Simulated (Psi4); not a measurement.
**UPBE/def2-SVP (sweep point 7) run of CoF2 (SMILES [F][Co][F])**

Aim: the vertical quartet–doublet gap of CoF2 at UPBE/def2-SVP (sweep point 7), from 2 runs. 

Program for the calculation: Psi4 1.11.

4 further runs of the same task are left out: 4 set aside as unsound or not needed.

## (1) The structure to begin with

The species is CoF2 (3 atoms), meant as a quartet with charge 0. As SMILES, `[F][Co][F]`. Geometry: a GFN2-xTB relaxation, a rough one for these elements and not checked as a minimum.

Bond lengths: Co1–F2 1.616 Å, Co1–F3 1.617 Å. Angles: F2–Co1–F3 180.0°.

## (2) A single-point energy at UPBE/def2-SVP (sweep point 7)

File run.py:

```python
import psi4

psi4.set_memory(1600000000)
psi4.set_num_threads(1)
psi4.core.set_output_file('psi4.out', False)

mol = psi4.geometry("""
0 4
Co     0.000020     0.000010     0.000070
F     -0.015840    -0.019580     1.616250
F      0.015830     0.019570    -1.616320
symmetry c1
""")

psi4.set_options({
    'reference': 'uks',
    'puream': True,
    'scf_type': 'pk',
    'dft_radial_points': 150,
    'dft_spherical_points': 974,
    'maxiter': 150,
})

E = psi4.energy("pbe/def2-SVP", molecule=mol)
print(f'pbe/def2-SVP energy: {E:.10f} Eh')
for k, v in sorted(psi4.core.scalar_variables().items()):
    print(f'{k:45s} {v:18.10f}')
```

Launch:

```console
$ python run.py
```

psi4.out:

```text
[...]
  Running in c1 symmetry.
[...]
  Nuclear repulsion =  172.356981708475871
[...]
  Multiplicity = 4
[...]
  Nalpha       = 24
  Nbeta        = 21
[...]
    Number of basis functions: 59
[...]
   @UKS iter   1: -1575.89130525175165    4.64259e+00   5.70438e-02 DIIS/ADIIS
[...]
   @UKS iter  18: -1581.71838777216635    2.39770e-08   1.36802e-07 DIIS
[...]
   @S^2 Observed:                3.759934105E+00
[...]
    Orbital Energies [Eh]
    ---------------------
    Alpha Occupied:
       1A   -276.208671     2A    -32.477080     3A    -28.207314
       4A    -28.207313     5A    -28.205618     6A    -24.253579
       7A    -24.253379     8A     -3.703514     9A     -2.433808
      10A     -2.423681    11A     -2.423680    12A     -1.051004
      13A     -1.029107    14A     -0.459771    15A     -0.425827
      16A     -0.425827    17A     -0.365781    18A     -0.364698
      19A     -0.364698    20A     -0.355035    21A     -0.311128
      22A     -0.273081    23A     -0.273081    24A     -0.252543
    Alpha Virtual:
      25A     -0.035941    26A      0.050600    27A      0.050600
[...]
  @UKS Final Energy: -1581.71838777216635
   => Energetics <=
    Nuclear Repulsion Energy =            172.3569817084758711
    One-Electron Energy =               -2536.2099275139858037
    Two-Electron Energy =                 861.9933178955803896
    DFT Exchange-Correlation Energy =     -79.8587598622366244
    Empirical Dispersion Energy =           0.0000000000000000
    VV10 Nonlocal Energy =                  0.0000000000000000
    Total Energy =                      -1581.7183877721663521
[...]
 Multipole Moments:
 ------------------------------------------------------------------------------------
     Multipole            Electronic (a.u.)      Nuclear  (a.u.)        Total (a.u.)
 ------------------------------------------------------------------------------------
 L = 1.  Multiply by 2.5417464519 to convert [e a0] to [Debye]
 Dipole X            :          0.0000174           -0.0000068            0.0000106
 Dipole Y            :          0.0000505           -0.0000197            0.0000308
 Dipole Z            :          0.0003945           -0.0000711            0.0003234
 Magnitude           :                                                    0.0003250
[...]
```

On the terminal:

```text
pbe/def2-SVP energy: -1581.7183877722 Eh
CURRENT ENERGY                                  -1581.7183877722
CURRENT REFERENCE ENERGY                        -1581.7183877722
DD SOLVATION ENERGY                                 0.0000000000
DFT FUNCTIONAL TOTAL ENERGY                     -1581.7183877722
DFT TOTAL ENERGY                                -1581.7183877722
DFT VV10 ENERGY                                     0.0000000000
DFT XC ENERGY                                     -79.8587598622
GRID ELECTRONS ALPHA                               24.0000000428
GRID ELECTRONS BETA                                21.0000000393
GRID ELECTRONS TOTAL                               45.0000000821
NUCLEAR REPULSION ENERGY                          172.3569817085
ONE-ELECTRON ENERGY                             -2536.2099275140
PCM POLARIZATION ENERGY                             0.0000000000
PE ENERGY                                           0.0000000000
SCF ITERATION ENERGY                            -1581.7183877722
SCF ITERATIONS                                     18.0000000000
SCF TOTAL ENERGY                                -1581.7183877722
TWO-ELECTRON ENERGY                               861.9933178956
XC GRID RADIAL POINTS                             150.0000000000
XC GRID SPHERICAL POINTS                          974.0000000000
XC GRID TOTAL POINTS                           420322.0000000000
```

It took 13 s on 1 thread of AMD EPYC 9R45 (Zen 5), shared host; peak memory 0.8 GiB.

## (3) The doublet

File job.py:

```python
import psi4

psi4.set_memory('1600 MB')
psi4.set_num_threads(1)
psi4.set_output_file('run.log', False)

geom = psi4.geometry("""
0 2
Co     0.000020     0.000010     0.000070
F     -0.015840    -0.019580     1.616250
F      0.015830     0.019570    -1.616320
symmetry c1
""")

options = {'basis': 'def2-SVP', 'reference': 'uks', 'puream': True, 'scf_type': 'pk', 'dft_radial_points': 150, 'dft_spherical_points': 974, 'maxiter': 150}
psi4.set_options(options)

energy_value = psi4.energy("PBE", molecule=geom)
print(f'total energy {energy_value:.8f} hartree = {energy_value * 27.211386:.5f} eV')
```

Launch:

```console
$ python job.py
```

run.log:

```text
[...]
  Running in c1 symmetry.
[...]
  Nuclear repulsion =  172.356981708475871
[...]
  Multiplicity = 2
[...]
  Nalpha       = 23
  Nbeta        = 22
[...]
    Number of basis functions: 59
[...]
   @UKS iter   1: -1575.85104090875916    4.68285e+00   5.71936e-02 DIIS/ADIIS
[...]
   @UKS iter  44: -1581.69075454761969    3.61140e-08   8.69563e-07 DIIS
[...]
   @S^2 Observed:                1.752114766E+00
[...]
    Orbital Energies [Eh]
    ---------------------
    Alpha Occupied:
       1A   -276.126306     2A    -32.374833     3A    -28.136488
       4A    -28.094658     5A    -28.094614     6A    -24.234882
       7A    -24.234682     8A     -3.595865     9A     -2.372332
      10A     -2.296090    11A     -2.295991    12A     -1.032296
      13A     -1.011437    14A     -0.427761    15A     -0.388606
      16A     -0.388571    17A     -0.349847    18A     -0.346699
      19A     -0.346686    20A     -0.225327    21A     -0.225244
      22A     -0.201539    23A     -0.201509
    Alpha Virtual:
      24A     -0.193514    25A     -0.006580    26A      0.086481
[...]
  @UKS Final Energy: -1581.69075454761969
   => Energetics <=
    Nuclear Repulsion Energy =            172.3569817084758711
    One-Electron Energy =               -2538.4155676939276418
    Two-Electron Energy =                 864.3049199088065961
    DFT Exchange-Correlation Energy =     -79.9370884709745440
    Empirical Dispersion Energy =           0.0000000000000000
    VV10 Nonlocal Energy =                  0.0000000000000000
    Total Energy =                      -1581.6907545476196901
[...]
 Multipole Moments:
 ------------------------------------------------------------------------------------
     Multipole            Electronic (a.u.)      Nuclear  (a.u.)        Total (a.u.)
 ------------------------------------------------------------------------------------
 L = 1.  Multiply by 2.5417464519 to convert [e a0] to [Debye]
 Dipole X            :          0.0000195           -0.0000068            0.0000127
 Dipole Y            :          0.0000561           -0.0000197            0.0000364
 Dipole Z            :          0.0005087           -0.0000711            0.0004376
 Magnitude           :                                                    0.0004393
[...]
```

Standard output:

```text
total energy -1581.69075455 hartree = -43039.99765 eV
```

Run time: 28 s. Hardware: 1 thread of AMD EPYC 9R45 (Zen 5), shared host; peak memory 0.81 GiB.

## (4) What came out

At UPBE/def2-SVP (sweep point 7):

```
                                        quantity           value
                           quartet: total energy  -1581.71839 Eh
                          quartet: dipole moment          0.00 D
     quartet: HOMO energy (highest over α and β)        -5.84 eV
      quartet: LUMO energy (lowest over α and β)        -5.81 eV
                                   quartet: ⟨S²⟩           3.760
                           doublet: total energy  -1581.69075 Eh
                          doublet: dipole moment          0.00 D
     doublet: HOMO energy (highest over α and β)        -4.98 eV
                                   doublet: ⟨S²⟩           1.752
vertical energy of the doublet above the quartet        0.752 eV
```

What this shows: At this shape the doublet lies 0.75 eV (17.3 kcal/mol) above the quartet. ⟨S²⟩ (doublet) is 1.75 where a pure doublet has 0.75: the reference is spin-contaminated.
